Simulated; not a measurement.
A first try at energies of removing a hydrogen of C₂H₈OSn, SMILES [CH3][SnH]([CH3])[OH], using the program, Python API.

Script `bde_c2h8osn.py`:
```python
"""X-H bond energies of C2H8OSn without relaxation."""

import logging
import sys

import dft as az
from ase import Atoms

logging.basicConfig(stream=sys.stdout, format="[%(levelname)s] %(message)s")
logger = logging.getLogger("c2h8osn")
logger.setLevel(logging.INFO)


def energy_of(molecule, charge=0, unpaired=0):
    calc = (
        molecule.calculation()
        .basis(gaussian="def2-SVPD")
        .correlation("mp2")
        .kpoints(2, 2, 2)
    )
    if charge:
        calc = calc.charge(charge)
    if unpaired:
        calc = calc.spin("collinear", total=unpaired)
    return calc.run().report["free_energy_ev"]

def without(molecule, index):
    rest = az.Crystal.molecule()
    for i, site in enumerate(molecule.cartesian_sites):
        if i != index:
            rest = rest.atom(site.symbol, site.position_ang)
    return rest


def main() -> None:
    atoms = Atoms(["C", "Sn", "C", "O", "H", "H", "H", "H", "H", "H", "H", "H"], positions=[
        (-0.6799, 1.1583, -1.309),
        (-0.5551, -0.245, 0.2502),
        (1.4186, -0.2112, 0.9982),
        (-0.8845, -2.0344, -0.4644),
        (-1.7615, 1.1836, -1.737),
        (-0.4968, 2.2278, -0.9231),
        (0.0116, 0.9557, -2.129),
        (-1.6339, 0.1656, 1.5306),
        (1.684, 0.8143, 1.4518),
        (1.5511, -0.9608, 1.8476),
        (2.1497, -0.4577, 0.2154),
        (-0.7264, -2.6514, 0.3028),
    ])
    molecule = az.Crystal.molecule_from_ase(atoms)

    whole = energy_of(molecule, 0)
    hydrogen = energy_of(az.Crystal.molecule().atom("H", (0, 0, 0)), 0, 1)
    logger.info(f"E(molecule) = {whole:.5f} eV, E(H) = {hydrogen:.5f} eV")
    for index in [10, 7, 11]:
        radical = energy_of(without(molecule, index), 0, 1)
        logger.info(f"H{index}: homolysis {(radical + hydrogen - whole):.3f} eV")
        anion = energy_of(without(molecule, index), -1)
        logger.info(f"H{index}: loss of a proton {(anion - whole):.3f} eV")


if __name__ == "__main__":
    main()
```

```console
$ python bde_c2h8osn.py
Traceback (most recent call last):
  File "bde_c2h8osn.py", line 63, in <module>
    main()
    ~~~~^^
  File "bde_c2h8osn.py", line 52, in main
    whole = energy_of(molecule, 0)
  File "bde_c2h8osn.py", line 25, in energy_of
    return calc.run().report["free_energy_ev"]
           ~~~~~~~~^^
  ...
dft.RefusalError: invalid value for `basis.gaussian`: such a run doesn't read kpoints; remove what it names
$ echo $?
1
```
(Library frames cut from the traceback.)

Why does it end like this?

The fault: a molecule in a Gaussian basis takes no k-points. The change:

```diff
--- before
+++ after
@@ -18,3 +18,2 @@
         .correlation("mp2")
-        .kpoints(2, 2, 2)
     )
```

After the fix:

```console
$ python bde_c2h8osn.py
[INFO] E(molecule) = -10044.42325 eV, E(H) = -13.58606 eV
[INFO] H10: homolysis 4.943 eV
[INFO] H10: loss of a proton 17.556 eV
[INFO] H7: homolysis 3.217 eV
[INFO] H7: loss of a proton 16.031 eV
[INFO] H11: homolysis 5.381 eV
[INFO] H11: loss of a proton 16.332 eV
```

What to keep in mind:
- Total energies depend on the basis set; only differences at equal settings carry meaning.
- The geometry is a force-field or estimated start, not a minimum of this method, and the basis set is short of its limit. All parts are taken at fixed geometry, without zero-point energy.
- def2 sets replace the cores of elements past krypton by effective core potentials.
- The spin-orbit lowering of heavy atoms is left out.
- Hardware and time: 90 s on 1 thread of Arm Neoverse V2, with other jobs on the host, peak memory 0.6 GiB.
